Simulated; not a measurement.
**NbTe4: one candidate of a structure search**

The task: take a trial cell of NbTe4 to zero force and stress.

Program: an electronic-structure code. Level of theory: DFT PBE, scalar-relativistic, plane waves, PAW. These are calculated values, not measurements.

## (1) The structure to begin with

The structure is hexagonal, space group P6/mmm (No. 191). Conventional cell: a = 5.580 Å, b = 5.580 Å, c = 6.205 Å, α = 90.00°, β = 90.00°, γ = 120.00°. Nb (site symmetry 6/mmm) is surrounded by 8 Te at 2.79 to 3.10 Å. Te (site symmetry mmm) has 4 Te at 2.79 Å and 2 Nb at 2.79 Å in its first shell of neighbours. Around Te (site symmetry 6/mmm) lie 2 Nb at 3.10 Å.

Coordinates:

```
CELL_PARAMETERS angstrom
5.58031 0.00000 0.00000
-2.79015 4.83269 0.00000
0.00000 0.00000 6.20511
ATOMIC_POSITIONS crystal
Nb 0.00000 0.00000 0.50000
Te 0.50000 0.00000 0.50000
Te 0.00000 0.50000 0.50000
Te 0.50000 0.50000 0.50000
Te 0.00000 0.00000 0.00000
```

Recipe of the guess: random cell by space group and Wyckoff sites (P6/mmm, No. 191). Its size is a rough estimate.

## (2) A first look at the guess

Contents of input.yaml:

```yaml
crystal:
  lattice:
    - [5.58030875, 0.0, 0.0]
    - [-2.79015438, 4.83268914, 0.0]
    - [0.0, 0.0, 6.20510998]
  atoms:
    - { symbol: Nb, position: [0.0, 0.0, 0.5] }
    - { symbol: Te, position: [0.5, 0.0, 0.5] }
    - { symbol: Te, position: [0.0, 0.5, 0.5] }
    - { symbol: Te, position: [0.5, 0.5, 0.5] }
    - { symbol: Te, position: [0.0, 0.0, 0.0] }
basis:
  ecutwfc: 420
kpoints:
  mp_grid: { grid: [6, 6, 4] }
hamiltonian:
  xc: pbe
scf:
  occupations: { method: gaussian, width: 0.1 }
  lower_state_search: "off"
output:
  forces: true
  stress: true
  eigenvalues: true
```

Started as:

```console
dft run input.yaml --threads 1 --pin off --max-ram 2560MiB --backend cpu --events-out ev --progress --plain --runs-dir out
```

The program printed (excerpt; [...] marks lines left out):

```text
Warning: RAYON_NUM_THREADS=1 ignored (pool sized by the plan → 1); use --threads N
[...]
Pseudopotentials: kind: paw
Pseudopotential: Nb, paw, valence charge 13, recommended cutoff 420 eV (normal), Nb.paw
Pseudopotential: Te, paw, valence charge 16, recommended cutoff 420 eV (normal), Te.paw
Functional definition: PBE
[...]
Crystal: 5 atoms, lattice volume = 167.339 Å³
Basis set: ecut = 420 eV, 3273 PW (Γ), exchange–correlation on 80×80×90 points (8 copies of the dense FFT grid, shifted against one another)
Bands: 47, of which v1, the nominal top of the filled ones, is band 39 counted from 1 (38 counted from 0)
Symmetry: 24 space group operations
Space group: P6/mmm (ITA 191), of the structure as read, at distance tolerance 5.5e-5 Å
[...]
SCF converged after 8 iterations
Free energy (F): -32468.046784 eV
[...]
E sigma→0 (E₀):  -32468.032365 eV
Entropy (-TS):   -0.028839 eV (-5.768 meV/atom)
Fermi energy:    8.575486 eV
[...]
--- Forces (eV/Å), atoms counted from 1 ---
  atom   1  Nb    -0.00000000     0.00000000     0.00000000
  atom   2  Te    -0.00000000     0.00000000    -0.00000000
  atom   3  Te    -0.00000000    -0.00000000     0.00000000
  atom   4  Te    -0.00000000     0.00000000     0.00000000
  atom   5  Te     0.00000000     0.00000000     0.00000000
[...]
--- Stress (GPa, compression-positive) ---
       20.469455       0.000000       0.000000
        0.000000      20.469455       0.000000
        0.000000       0.000000      -6.703946
  P = ⅓ Tr σ = 11.4117 GPa (114.117 kbar)
--- Band table (eV; the first three rows and the last of 21) ---
[...]
```

Wall time 21 s (1 thread of Intel Xeon at 2.50GHz (Skylake/Cascade Lake), shared host); peak memory 0.49 GiB.

The probe gives pressure 11.4 GPa, largest force 0.00 eV/Å, gap on this mesh none (metal). A cheap, loose relaxation comes first.

[end of part 1 of 3]
